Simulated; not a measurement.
# Co3C: a trial structure relaxed, part 2 of 2

Where does Co3C go from the start given, BiF3 (D0_3) type (Fm-3m, No. 225)?

DFT PBE, scalar-relativistic, plane waves, PAW.

## (4) Full relaxation

input.yaml

```yaml
crystal:
  lattice:
    - [0.0, 2.6693369994, 2.6693369994]
    - [2.6693369994, 0.0, 2.6693369994]
    - [2.6693369994, 2.6693369994, 0.0]
  atoms:
    - { symbol: Co, position: [0.5, 0.5, 0.5], spin: 1.65 }
    - { symbol: Co, position: [0.25, 0.25, 0.25], spin: 1.65 }
    - { symbol: Co, position: [0.75, 0.75, 0.75], spin: 1.65 }
    - { symbol: C, position: [0.0, 0.0, 0.0] }
basis:
  ecutwfc: 420
kpoints:
  mp_grid: { grid: [16, 16, 16] }
hamiltonian:
  xc: pbe
scf:
  occupations: { method: gaussian, width: 0.1 }
output:
  forces: true
  stress: true
  eigenvalues: true
  populations: true
magnetization:
  spin_polarized: true
relax:
  adjacent_minimum: "off"
  f_tol: 0.01
  max_steps: 80
  cell: { stress_tol: 0.05 }
```

Launch:

```console
> dft run input.yaml --threads 1 --pin off --max-ram 2560MiB --backend cpu --events-out ev --progress --plain --runs-dir out
```

Output:

```text
Warning: RAYON_NUM_THREADS=1 ignored (pool sized by the plan → 1); use --threads N
Engine: dft, aarch64-unknown-linux-gnu
Pseudopotentials: kind: paw
Pseudopotential: Co, paw, valence charge 17, recommended cutoff 420 eV (normal), Co.paw
Pseudopotential: C, paw, valence charge 4, recommended cutoff 420 eV (normal), C.paw
Functional definition: PBE
  parameter kappa = 0.804
  parameter beta = 0.06672455060314922
  exchange = pbe_x(kappa = kappa, mu = beta*pi^2/3)
  correlation = pbe_c(beta = beta)
Crystal: 4 atoms, lattice volume = 38.040 Å³
Basis set: ecut = 420 eV, 725 PW (Γ), exchange–correlation on 54×54×54 points (8 copies of the dense FFT grid, shifted against one another)
Bands: 36, of which v1, the nominal top of the filled ones, is band 28 counted from 1 (27 counted from 0)
Symmetry: 48 space group operations
Space group: Fm-3m (ITA 225), of the structure as read, at distance tolerance 3.4e-5 Å
Magnetic group: BNS 225.116 (UNI 1618), of the structure as read, at distance tolerance 3.4e-5 Å
k-points: 145 of 4096
Non-local potential: Co, projectors of the file, l = 0: 3, l = 1: 2, l = 2: 3, l = 3: 1
Non-local potential: C, projectors of the file, l = 0: 2, l = 1: 2, l = 2: 1
PAW form: soft (Blöchl's): semilocal exchange-correlation on the pseudo side does not see the compensation charge
PAW one-centre angular grid: Co, 590 points (default); XC on 64 Gauss nodes
PAW one-centre angular grid: C, 110 points (default); XC on 64 Gauss nodes
Initial density: superposition of atomic densities (chi_scale 0.1, normalization cell, long waves kept (reshape's long-wave potential 0.00 eV rms))
Starting moments: Σ|m| = 4.95 μB on 3 of 4 sites
Initial wavefunctions: pseudopotential atomic-orbital guess
Functional: x = pbe(κ = 0.804, μ = 0.2195149727645171), c = pbe(β = 0.06672455060314922)
iter 1 solved again at ethr=1.11e-3 eV; its pass at ethr=3.10e-3 eV (dr2=6.10e-1 eV) is discarded
SCF iter   1: F=—  HF=-15621.515603 eV  |F-HF|=—  |Δ(HF+E_count)|=         —  Δρ=4.75e-2 (↑2.52e-2 ↓4.75e-2)  dr2=6.12e-1  dr2_m=3.06e-1  M=4.750 μB ∫|m|=4.834 μB  β_m=0.30  ethr=1.11e-3  ⟨swp⟩=1.3  Hψ=46611  notcnv=0
Mixer restart at iter 1: flushing history
preconditioner: auto → Kerker (q_TF=auto, 2.901 Å⁻¹)  [metal: Δε(μ)=0.008 eV  Ē_g=7.328 eV  σ=0.100 eV  W_gap=0.04  n_scr=14 (ndim 8)  ℏωp=33.5 eV  f_vac=0.000  D(μ)=3.76/eV (n_scr^D=58)]
spin=Collinear: Kerker preconditioning applied to the charge; magnetization (m = ρ↑ − ρ↓) channel mixes plain (no charge-response kernel on spin).
SCF iter   2: F=—  HF=-15622.622947 eV  |F-HF|=—  |Δ(HF+E_count)|=    1.11e0  Δρ=2.81e-2 (↑2.81e-2 ↓2.45e-2)  dr2=3.62e-1  dr2_m=1.68e-1  M=4.739 μB ∫|m|=4.844 μB  β_m=0.48  ethr=1.11e-3  ⟨swp⟩=2.0  Hψ=13041  notcnv=0  defer=1
SCF iter   3: F=—  HF=-15624.434792 eV  |F-HF|=—  |Δ(HF+E_count)|=    1.81e0  Δρ=2.03e-2 (↑2.03e-2 ↓1.54e-2)  dr2=3.52e-1  dr2_m=4.32e-2  M=4.680 μB ∫|m|=4.816 μB  β_m=0.74  ethr=6.59e-4  ⟨swp⟩=2.3  Hψ=15930  notcnv=0  defer=513
SCF iter   4: F=—  HF=-15625.659352 eV  |F-HF|=—  |Δ(HF+E_count)|=    1.22e0  Δρ=1.62e-2 (↑9.84e-3 ↓1.62e-2)  dr2=2.00e-1  dr2_m=4.95e-3  M=4.556 μB ∫|m|=4.738 μB  β_m=0.80  ethr=6.39e-4  ⟨swp⟩=2.5  Hψ=16833  notcnv=0  defer=584
SCF iter   5: F=—  HF=-15625.673377 eV  |F-HF|=—  |Δ(HF+E_count)|=         —  Δρ=7.12e-3 (↑5.68e-3 ↓7.12e-3)  dr2=1.52e-2  dr2_m=1.03e-2  M=4.428 μB ∫|m|=4.615 μB  β_m=0.80  ethr=3.63e-4  ⟨swp⟩=2.2  Hψ=17131  notcnv=0  defer=549
Mixer restart at iter 5: flushing history
SCF iter   6: F=—  HF=-15625.681427 eV  |F-HF|=—  |Δ(HF+E_count)|=   8.05e-3  Δρ=5.86e-3 (↑5.18e-3 ↓5.86e-3)  dr2=2.07e-2  dr2_m=1.00e-3  M=4.439 μB ∫|m|=4.625 μB  β_m=0.72  ethr=2.77e-5  ⟨swp⟩=2.0  Hψ=20068  notcnv=0  defer=545
SCF iter   7: F=—  HF=-15625.679001 eV  |F-HF|=—  |Δ(HF+E_count)|=   2.43e-3  Δρ=3.64e-3 (↑3.01e-3 ↓3.64e-3)  dr2=5.91e-3  dr2_m=1.71e-3  M=4.402 μB ∫|m|=4.592 μB  β_m=0.70  ethr=2.77e-5  ⟨swp⟩=2.0  Hψ=20626  notcnv=0  defer=542
SCF iter   8: F=—  HF=-15625.678407 eV  |F-HF|=—  |Δ(HF+E_count)|=   5.94e-4  Δρ=1.68e-3 (↑8.27e-4 ↓1.68e-3)  dr2=1.23e-3  dr2_m=1.87e-4  M=4.404 μB ∫|m|=4.593 μB  β_m=0.58  ethr=1.08e-5  ⟨swp⟩=1.8  Hψ=12734  notcnv=0  defer=542
SCF iter   9: F=—  HF=-15625.678232 eV  |F-HF|=—  |Δ(HF+E_count)|=   1.75e-4  Δρ=3.23e-4 (↑2.31e-4 ↓3.23e-4)  dr2=3.82e-5  dr2_m=9.30e-6  M=4.402 μB ∫|m|=4.591 μB  β_m=0.74  ethr=2.24e-6  ⟨swp⟩=2.0  Hψ=13727  notcnv=0  defer=542
SCF iter  10: F=—  HF=-15625.678232 eV  |F-HF|=—  |Δ(HF+E_count)|=   3.27e-7  Δρ=1.75e-4 (↑1.64e-4 ↓1.75e-4)  dr2=1.97e-5  dr2_m=2.82e-6  M=4.401 μB ∫|m|=4.590 μB  β_m=0.87  ethr=6.94e-8  ⟨swp⟩=2.0  Hψ=17534  notcnv=0  defer=542
SCF iter  11: F=—  HF=-15625.678231 eV  |F-HF|=—  |Δ(HF+E_count)|=   8.52e-7  Δρ=6.12e-5 (↑2.74e-5 ↓6.12e-5)  dr2=1.98e-6  dr2_m=2.24e-7  M=4.401 μB ∫|m|=4.590 μB  β_m=0.91  ethr=3.59e-8  ⟨swp⟩=2.1  Hψ=12861  notcnv=0  defer=542
SCF iter  12: F=—  HF=-15625.678231 eV  |F-HF|=—  |Δ(HF+E_count)|=   2.27e-7  Δρ=1.85e-5 (↑5.34e-6 ↓1.85e-5)  dr2=1.14e-7  dr2_m=1.88e-8  M=4.401 μB ∫|m|=4.590 μB  β_m=0.95  ethr=3.60e-9  ⟨swp⟩=2.0  Hψ=12938  notcnv=0  defer=542
SCF iter  13: F=—  HF=-15625.678231 eV  |F-HF|=—  |Δ(HF+E_count)|=   4.45e-8  Δρ=1.37e-5 (↑4.49e-6 ↓1.37e-5)  dr2=7.52e-8  dr2_m=1.08e-8  M=4.401 μB ∫|m|=4.590 μB  β_m=0.98  ethr=2.08e-10  ⟨swp⟩=1.3  Hψ=10629  notcnv=0  defer=542
SCF iter  14: F=-15625.678231 eV  HF=-15625.678231 eV  |F-HF|=1.37e-8  |Δ(HF+E_count)|=   2.62e-9  Δρ=5.91e-6 (↑2.02e-6 ↓5.91e-6)  dr2=1.64e-8  dr2_m=1.59e-9  M=4.401 μB ∫|m|=4.590 μB  ethr=1.37e-10  ⟨swp⟩=7.4  Hψ=38012  notcnv=0
SCF 1 converged in 14 iterations: F = -15625.678231 eV  dr2 = 1.64e-8
relax step   1: F+E_penalty+E_count = -15625.67823073 eV  Δ(F+E_penalty+E_count) = +0.000e0 eV  max|allowed force component| = 2.082e-17 eV/Å  Δτ_max = 0.0000 Å  P = -0.158 GPa  Ω = 38.040 Å³  (14 SCF iters, dr2 threshold 1.00e-7 eV, accepted)
[... 16 lines left out ...]
relax step   2: F+E_penalty+E_count = -15625.67826347 eV  Δ(F+E_penalty+E_count) = -3.274e-5 eV  max|allowed force component| = 8.327e-17 eV/Å  Δτ_max = 0.0000 Å  P = -0.085 GPa  Ω = 38.026 Å³  energy of the carried Pulay correction = +2.252e-5 eV  (9 SCF iters, dr2 threshold 6.26e-8 eV, accepted)
[... 14 lines left out ...]
relax step   3: F+E_penalty+E_count = -15625.67829341 eV  Δ(F+E_penalty+E_count) = -2.993e-5 eV  max|allowed force component| = 1.527e-16 eV/Å  Δτ_max = 0.0000 Å  P = +0.000 GPa  Ω = 38.011 Å³  energy of the carried Pulay correction = +4.836e-5 eV  (10 SCF iters, dr2 threshold 1.79e-8 eV, accepted)
[... 12 lines left out ...]
relax step   4: F+E_penalty+E_count = -15625.67825641 eV  Δ(F+E_penalty+E_count) = +3.700e-5 eV  max|allowed force component| = 1.550e-16 eV/Å  Δτ_max = 0.0000 Å  P = -0.002 GPa  Ω = 38.011 Å³  stress off target by 1.55e-3 GPa  SCF on the basis re-selected at this cell (its energy is not comparable with the rows above)  (8 SCF iters)
basis re-selected at this cell: Δ(F+E_penalty+E_count) = +3.700e-5 eV, ΔP = -0.002 GPa vs the last step (what re-selecting the basis moved, of the pressure what is left beyond the Pulay correction that the steps carried, after the strain that the cell walked since its last selection, with what the two solves' SCF thresholds leave and, on support functions, any second-order correction that the steps lacked; it is no measure of the basis error at this ecutwfc). This SCF's stress stands 1.55e-3 GPa from its target on what of the cell is left free (relax.cell.stress_tol is 5.00e-2 GPa) and its largest allowed force component is 1.55e-16 eV/Å (relax.f_tol is 1.00e-2 eV/Å): within both
SCF converged after 8 iterations
Magnetization: 4.3973 μB (29.6987 up, 25.3013 down)
Absolute magnetization: 4.5864 μB (∫|ρ↑−ρ↓|, with the PAW one-centre terms)
Spin contamination: 0.0470 ħ² per cell (⟨S²⟩ above its minimum at these occupations)
Per-site moments (μB) at R_I (Å): [(1.5661159644389864, 0.9533395722165228), (1.400763206191211, 0.9533395722165228), (1.4007632061912108, 0.9533395722165228), (0.08600129951780716, 0.9533395722165228)]
Free energy (F): -15625.678256 eV
Harris-Foulkes:  -15625.678256 eV  (|F-HF|=7.28e-12)
Internal energy: -15625.658974 eV  (E = F + TS)
E sigma→0 (E₀):  -15625.668615 eV
Entropy (-TS):   -0.019283 eV (-4.821 meV/atom)
Fermi energy:    18.565295 eV
--- Per-component energies (eV) ---
  E_band       = -711.572475
  E_kinetic    = 1443.769809
  E_local      = -9082.922721  (includes V_loc(G=0)·N_el)
  E_nonlocal   = 1401.938150
  E_hartree    = 3841.102239
  E_xc         = -522.649561
  E_vxc        = -672.092523  (∫ρ·V_xc dr)
  E_paw        = -4651.362641  (= ΣΔE_a)
  E_vpaw       = -1484.469664  (= ΣTr[D̂ρ^β])
  E_aug_tail   = 0.000190  (compensation charges beyond the density's cutoff)
  E_ewald      = -8055.534439
  E_smearing   = -0.019283  (= −TS)
  E_closure    = -0.000000  (closes the sum)
  Σ components = -15625.678256   (vs F -15625.678256, Δ=0.00e0)
--- Forces (eV/Å), atoms counted from 1 ---
  atom   1  Co     0.00000000    -0.00000000     0.00000000
  atom   2  Co    -0.00000000    -0.00000000    -0.00000000
  atom   3  Co     0.00000000     0.00000000     0.00000000
  atom   4  C     -0.00000000     0.00000000     0.00000000
  max |Σ_I F_I| component: 9.25e-18 eV/Å
--- Stress (GPa, compression-positive) ---
       -0.001551       0.000000       0.000000
        0.000000      -0.001551       0.000000
        0.000000       0.000000      -0.001551
  P = ⅓ Tr σ = -0.0016 GPa (-0.016 kbar)
--- Band table (eV; the first three rows and the last of 290) ---
  k-point 0 ↑: bands = ["-77.6235", "-77.5545", "-77.4843", "-40.9634", "-40.9634", "-40.9634", "-40.8879", "-40.8879", "-40.8879", "-40.6963", "-40.6963", "-40.6963", "5.2328", "13.2346", "13.2346", "13.2346", "13.5536", "13.5536", "14.9484", "14.9484", "14.9484", "17.2347", "17.2347", "17.2718", "17.2718", "17.3461", "17.3461", "17.3461", "17.6948", "19.8855", "19.8855", "19.8855", "25.9145", "25.9145", "25.9145", "28.7429"]
[... 3 lines left out ...]
--- Relaxed structure (3 steps of the walk, 3 accepted, 1 SCFs on fresh bases) ---
  F+E_penalty+E_count = -15625.67825641 eV   max|allowed force component| = 1.550e-16 eV/Å   (the final SCF, on the basis selected at the relaxed cell)
  cell:  # Å, volume = 38.0110 Å³
    - [1.5400562931456885e-34, 2.6686587085979743, 2.6686587085979743]
    - [2.6686587085979743, 2.718361075752794e-34, 2.6686587085979743]
    - [2.6686587085979743, 2.6686587085979743, 4.394758378372447e-34]
  atoms:
    - { symbol: Co, position: [0.5, 0.5, 0.5] }
    - { symbol: Co, position: [0.25, 0.25, 0.25] }
    - { symbol: Co, position: [0.75, 0.75, 0.75] }
    - { symbol: C, position: [3.462624645218353e-35, -1.9266161544995922e-35, -1.849991877726351e-35] }
--- Löwdin populations: 4 sites ---
  site symbol       q [e]    m [muB]
     0     Co     16.5777     1.5824
     1     Co     16.4741     1.3803
     2     Co     16.4741     1.3803
     3      C      4.9859     0.1384
  spilling = 0.008875 (of n_electrons = 55.000000)
```

It took 2.6 min on 1 thread of Arm Neoverse V1, shared host; peak memory 0.57 GiB.

Step by step:

| step | energy from step 1 (eV/cell) | largest force component (eV/Å) | pressure (GPa) | volume (Å³) |
| --- | --- | --- | --- | --- |
| 1 | 0.0000 | 0.0000 | -0.16 | 38.04 |
| 2 | 0.0000 | 0.0000 | -0.08 | 38.03 |
| 3 | -0.0001 | 0.0000 | 0.00 | 38.01 |
| 4 | 0.0000 | 0.0000 | 0.00 | 38.01 |

Step 1 is the start. Step 4 repeats the geometry before it on a plane-wave basis chosen anew for that cell, so its energy need not be comparable with the rows above.

Lengths and angles in the start's conventional setting:

|  | before | after | change |
| --- | --- | --- | --- |
| a (Å) | 5.339 | 5.337 | 0.0 % |
| b (Å) | 5.339 | 5.337 | 0.0 % |
| c (Å) | 5.339 | 5.337 | 0.0 % |
| volume (Å³/atom) | 9.51 | 9.50 | -0.1 % |
| shortest distance (Å) | 2.312 | 2.311 | 0.0 % |
| space group (0.01 Å) | Fm-3m | Fm-3m | same |

The run keeps the 48 symmetry operations of the start, so it could not have lowered the symmetry.

Site by site:

| atom | moment in the atom's sphere (μB) | Löwdin electrons |
| --- | --- | --- |
| Co1 | 1.57 | 16.58 |
| Co2 | 1.40 | 16.47 |
| Co3 | 1.40 | 16.47 |
| C4 | 0.09 | 4.99 |

The Löwdin counts miss 0.49 of the 55 electrons, which the atomic orbitals do not span, so they are no charges.

## (5) Results

The summary covers parts 1 to 2. Changes of volume or cell count from the first structure of part 1.

Formation energies count from the elements, computed with the same settings in runs not shown here.

```
                          quantity                                                                      value
               cell (conventional)  a = 5.337 Å, b = 5.337 Å, c = 5.337 Å, α = 90.00°, β = 90.00°, γ = 90.00°
                       space group                                                            Fm-3m (No. 225)
                            volume                                                               9.50 Å³/atom
                   gap on the mesh                                                               none (metal)
formation energy from the elements                                                             +0.933 eV/atom
                    largest moment                                                                    1.57 μB
```

What this shows: The space group stayed Fm-3m, and from the first guess the volume went from 9.81 to 9.50 Å³/atom. The formation energy of +0.93 eV/atom is positive, so the elements lie lower than this structure; another structure of the compound can lie lower.
